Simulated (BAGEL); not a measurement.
**doublet C2H4BCl− at 4 levels**

We compute a comparison of 4 runs (UHF/STO-3G, UHF/3-21G, ROHF/6-31G*, ROHF/def2-SVPD) of doublet C2H4BCl−. 

The calculation is run with BAGEL 1.2.2.

## (1) The structure to begin with

The species is C2H4BCl− (8 atoms), meant as a doublet with charge -1. SMILES of the parent species: `ClB1CC1`. Geometry: relaxed at PBE0-D4/def2-TZVP. That shape belongs to the parent species and isn't relaxed for this state.

Bond lengths: Cl1–B2 1.717 Å, B2–C3 1.513 Å, B2–C4 1.513 Å, C3–C4 1.562 Å, C3–H5 1.086 Å, C3–H6 1.086 Å, C4–H7 1.086 Å, C4–H8 1.087 Å. Some angles: Cl1–B2–C3 148.9°, Cl1–B2–C4 148.9°, C3–B2–C4 62.1°, B2–C3–C4 58.9°, B2–C4–C3 58.9°, B2–C3–H5 120.4°, B2–C3–H6 120.4°, C4–C3–H5 117.0°, C4–C3–H6 117.0°, B2–C4–H7 120.4°.

## (2) A single-point energy at UHF/STO-3G (density fitting with qzvpp-jkfit) (run 1)

The input, job.json:

```json
{ "bagel" : [

{
  "title" : "molecule",
  "basis" : "sto-3g",
  "df_basis" : "qzvpp-jkfit",
  "angstrom" : true,
  "geometry" : [
    { "atom" : "Cl", "xyz" : [   -2.493000,    0.742700,   -0.419700 ] },
    { "atom" : "B", "xyz" : [   -0.868600,    0.256400,   -0.152000 ] },
    { "atom" : "C", "xyz" : [    0.564700,    0.635200,    0.151600 ] },
    { "atom" : "C", "xyz" : [    0.151300,   -0.857000,   -0.051400 ] },
    { "atom" : "H", "xyz" : [    1.189700,    1.082900,   -0.616100 ] },
    { "atom" : "H", "xyz" : [    0.853700,    0.935000,    1.155100 ] },
    { "atom" : "H", "xyz" : [    0.515300,   -1.352300,   -0.947300 ] },
    { "atom" : "H", "xyz" : [    0.179100,   -1.500100,    0.823900 ] }
  ]
},
{
  "title" : "uhf",
  "charge" : -1,
  "nopen" : 1
},
{
  "title" : "print",
  "file" : "orbitals.molden",
  "orbitals" : true
}

]}
```

The run is started by

```
BAGEL_NUM_THREADS=1 BAGEL job.json > job.out
```

Log:

```text
* using 1 threads per process

  ===============================================================
  ===============================================================

  *** Geometry ***

  { "atom" : "Cl", "xyz" : [     -4.711087,      1.403500,     -0.793118 ] },
  { "atom" : "B", "xyz" : [     -1.641416,      0.484526,     -0.287238 ] },
  { "atom" : "C", "xyz" : [      1.067128,      1.200354,      0.286482 ] },
  { "atom" : "C", "xyz" : [      0.285916,     -1.619495,     -0.097132 ] },
  { "atom" : "H", "xyz" : [      2.248207,      2.046384,     -1.164260 ] },
  { "atom" : "H", "xyz" : [      1.613259,      1.766894,      2.182823 ] },
  { "atom" : "H", "xyz" : [      0.973776,     -2.555477,     -1.790138 ] },
  { "atom" : "H", "xyz" : [      0.338450,     -2.834778,      1.556945 ] },

  Number of auxiliary basis functions:      425

  Since a DF basis is specified, we compute 2- and 3-index integrals:
    o Being stored without compression. Storage requirement is 0.003 GB

  Number of basis functions:       28
  Number of electrons      :       38

    * METHOD: MOLECULE                             0.12

  *** Open-shell HF ***

  === Nuclear Repulsion ===
   127.0722980802

      * DIIS with orbital gradients will be used.

  === UHF iteration (sto-3g) ===
      0       -555.85849530          0.01973747           0.02
      1       -555.90182627          0.00518527           0.02
      2       -555.90646133          0.00166334           0.02
      3       -555.90742524          0.00017467           0.02
      4       -555.90754176          0.00004995           0.02
      5       -555.90758218          0.00001331           0.02
      6       -555.90759566          0.00000487           0.02
      7       -555.90759996          0.00000266           0.02
      8       -555.90760144          0.00000107           0.02
      9       -555.90760157          0.00000049           0.02
     10       -555.90760158          0.00000009           0.02
     11       -555.90760158          0.00000003           0.03
     12       -555.90760158          0.00000001           0.02
    * SCF iteration converged.

    * S^2 (UHF) is 0.7680

    * Permanent dipole moment:
           (    0.186750,    -0.055961,     0.030792) a.u.

    * METHOD: UHF                                  0.39

    * METHOD: PRINT                                0.00

  ===============================================================
```

It took 0.63 s on 1 thread of Arm Neoverse V1, shared host.

## (3) A single-point energy at UHF/3-21G (density fitting with qzvpp-jkfit) (run 2)

The input, job.json:

```json
{ "bagel": [

{
  "title": "molecule",
  "basis": "3-21g",
  "df_basis": "qzvpp-jkfit",
  "angstrom": true,
  "geometry": [
    { "atom": "Cl", "xyz": [   -2.493000,    0.742700,   -0.419700 ] },
    { "atom": "B", "xyz": [   -0.868600,    0.256400,   -0.152000 ] },
    { "atom": "C", "xyz": [    0.564700,    0.635200,    0.151600 ] },
    { "atom": "C", "xyz": [    0.151300,   -0.857000,   -0.051400 ] },
    { "atom": "H", "xyz": [    1.189700,    1.082900,   -0.616100 ] },
    { "atom": "H", "xyz": [    0.853700,    0.935000,    1.155100 ] },
    { "atom": "H", "xyz": [    0.515300,   -1.352300,   -0.947300 ] },
    { "atom": "H", "xyz": [    0.179100,   -1.500100,    0.823900 ] }
  ]
},
{
  "title": "uhf",
  "charge": -1,
  "nopen": 1
},
{
  "title": "print",
  "file": "orbitals.molden",
  "orbitals": true
}

]}
```

The run is started by

```
BAGEL_NUM_THREADS=1 BAGEL job.json > job.out
```

Log:

```text
* using 1 threads per process

  ===============================================================
  ===============================================================

  *** Geometry ***

  { "atom" : "Cl", "xyz" : [     -4.711087,      1.403500,     -0.793118 ] },
  { "atom" : "B", "xyz" : [     -1.641416,      0.484526,     -0.287238 ] },
  { "atom" : "C", "xyz" : [      1.067128,      1.200354,      0.286482 ] },
  { "atom" : "C", "xyz" : [      0.285916,     -1.619495,     -0.097132 ] },
  { "atom" : "H", "xyz" : [      2.248207,      2.046384,     -1.164260 ] },
  { "atom" : "H", "xyz" : [      1.613259,      1.766894,      2.182823 ] },
  { "atom" : "H", "xyz" : [      0.973776,     -2.555477,     -1.790138 ] },
  { "atom" : "H", "xyz" : [      0.338450,     -2.834778,      1.556945 ] },

  Number of auxiliary basis functions:      425

  Since a DF basis is specified, we compute 2- and 3-index integrals:
    o Being stored without compression. Storage requirement is 0.008 GB

  Number of basis functions:       48
  Number of electrons      :       38

    * METHOD: MOLECULE                             0.13

  *** Open-shell HF ***

  === Nuclear Repulsion ===
   127.0722980802

      * DIIS with orbital gradients will be used.

  === UHF iteration (3-21g) ===
      0       -559.29343035          0.04058711           0.04
      1       -559.37871891          0.01390391           0.04
      2       -559.39015441          0.00638962           0.04
      3       -559.39249501          0.00101241           0.04
      4       -559.39290070          0.00016817           0.04
      5       -559.39296621          0.00007967           0.04
      6       -559.39299713          0.00001713           0.04
      7       -559.39300298          0.00000538           0.04
      8       -559.39300485          0.00000202           0.04
      9       -559.39300530          0.00000101           0.04
     10       -559.39300542          0.00000042           0.04
     11       -559.39300543          0.00000024           0.04
     12       -559.39300543          0.00000011           0.04
     13       -559.39300543          0.00000003           0.04
     14       -559.39300543          0.00000001           0.04
    * SCF iteration converged.

    * S^2 (UHF) is 0.7670

    * Permanent dipole moment:
           (    0.016773,    -0.005080,     0.002798) a.u.

    * METHOD: UHF                                  0.75

    * METHOD: PRINT                                0.01

  ===============================================================
```

Run time: 1 s. Hardware: 1 thread of Arm Neoverse V1, shared host.

Run 3 isn't shown in full; the table further down has it.

## (4) A single-point energy at ROHF/def2-SVPD (density fitting with qzvpp-jkfit) (run 4)

The input, calc.json:

```json
{ "bagel" : [

{
  "title" : "molecule",
  "basis" : "def2-svpd.json",
  "df_basis" : "qzvpp-jkfit",
  "angstrom" : true,
  "geometry" : [
    { "atom" : "Cl", "xyz" : [      -2.493000,       0.742700,      -0.419700 ] },
    { "atom" : "B", "xyz" : [      -0.868600,       0.256400,      -0.152000 ] },
    { "atom" : "C", "xyz" : [       0.564700,       0.635200,       0.151600 ] },
    { "atom" : "C", "xyz" : [       0.151300,      -0.857000,      -0.051400 ] },
    { "atom" : "H", "xyz" : [       1.189700,       1.082900,      -0.616100 ] },
    { "atom" : "H", "xyz" : [       0.853700,       0.935000,       1.155100 ] },
    { "atom" : "H", "xyz" : [       0.515300,      -1.352300,      -0.947300 ] },
    { "atom" : "H", "xyz" : [       0.179100,      -1.500100,       0.823900 ] }
  ]
},

{ "title" : "rohf", "charge" : -1, "nopen" : 1 },

{ "title" : "print", "file" : "orbitals.molden", "orbitals" : true }

]}
```

The basis set def2-SVPD is read from a file made from the Basis Set Exchange's data (not shown).

The run is started by

```
BAGEL_NUM_THREADS=1 BAGEL calc.json > calc.out
```

Log:

```text
* using 1 threads per process

  ===============================================================
  ===============================================================

  *** Geometry ***

  { "atom" : "Cl", "xyz" : [     -4.711087,      1.403500,     -0.793118 ] },
  { "atom" : "B", "xyz" : [     -1.641416,      0.484526,     -0.287238 ] },
  { "atom" : "C", "xyz" : [      1.067128,      1.200354,      0.286482 ] },
  { "atom" : "C", "xyz" : [      0.285916,     -1.619495,     -0.097132 ] },
  { "atom" : "H", "xyz" : [      2.248207,      2.046384,     -1.164260 ] },
  { "atom" : "H", "xyz" : [      1.613259,      1.766894,      2.182823 ] },
  { "atom" : "H", "xyz" : [      0.973776,     -2.555477,     -1.790138 ] },
  { "atom" : "H", "xyz" : [      0.338450,     -2.834778,      1.556945 ] },

  Number of auxiliary basis functions:      425

  Since a DF basis is specified, we compute 2- and 3-index integrals:
    o Being stored without compression. Storage requirement is 0.048 GB

  Number of basis functions:      119
  Number of electrons      :       38

    * METHOD: MOLECULE                             0.22

  *** Open-shell HF ***

  === Nuclear Repulsion ===
   127.0722980802

      * DIIS with orbital gradients will be used.

  === ROHF iteration (def2-svpd.json) ===
      0       -561.73309522          0.03749760           0.14
      1       -561.89974896          0.02437288           0.14
      2       -561.94336603          0.01318244           0.14
      3       -561.96411825          0.00124577           0.14
      4       -561.96451286          0.00027176           0.14
      5       -561.96457688          0.00008697           0.15
      6       -561.96459031          0.00002662           0.15
      7       -561.96459490          0.00000836           0.15
      8       -561.96459621          0.00000313           0.15
      9       -561.96459642          0.00000102           0.15
     10       -561.96459649          0.00000051           0.15
     11       -561.96459650          0.00000024           0.15
     12       -561.96459648          0.00000011           0.15
     13       -561.96459648          0.00000004           0.15
     14       -561.96459647          0.00000002           0.15
     15       -561.96459647          0.00000001           0.15
    * SCF iteration converged.

    * S^2 (ROHF) is 0.7500

    * Permanent dipole moment:
           (    0.192554,    -0.057691,     0.031765) a.u.

    * METHOD: ROHF                                 2.53

    * METHOD: PRINT                                0.03

  ===============================================================
```

Wall time 2.9 s (1 thread of Arm Neoverse V1, shared host); peak memory 0.14 GiB.

## (5) The series

```tsv
run	level	energy (Eh)	⟨S²⟩	wall time
1	UHF/STO-3G (density fitting with qzvpp-jkfit)	-555.907602	0.768	0.63 s
2	UHF/3-21G (density fitting with qzvpp-jkfit)	-559.393005	0.767	1 s
3	ROHF/6-31G* (density fitting with qzvpp-jkfit, spherical functions)	-562.141604	0.750	1.3 s
4	ROHF/def2-SVPD (density fitting with qzvpp-jkfit)	-561.964596	0.750	2.9 s
```

## (6) Outcome

| quantity | value |
| --- | --- |
| run 4: total energy | -561.96460 Eh |
| run 4: ⟨S²⟩ | 0.750 |

**Reading.** In run 1 the basis is minimal, so dipoles, gaps and forces are rough. All runs together took 5.9 s, the longest 2.9 s.
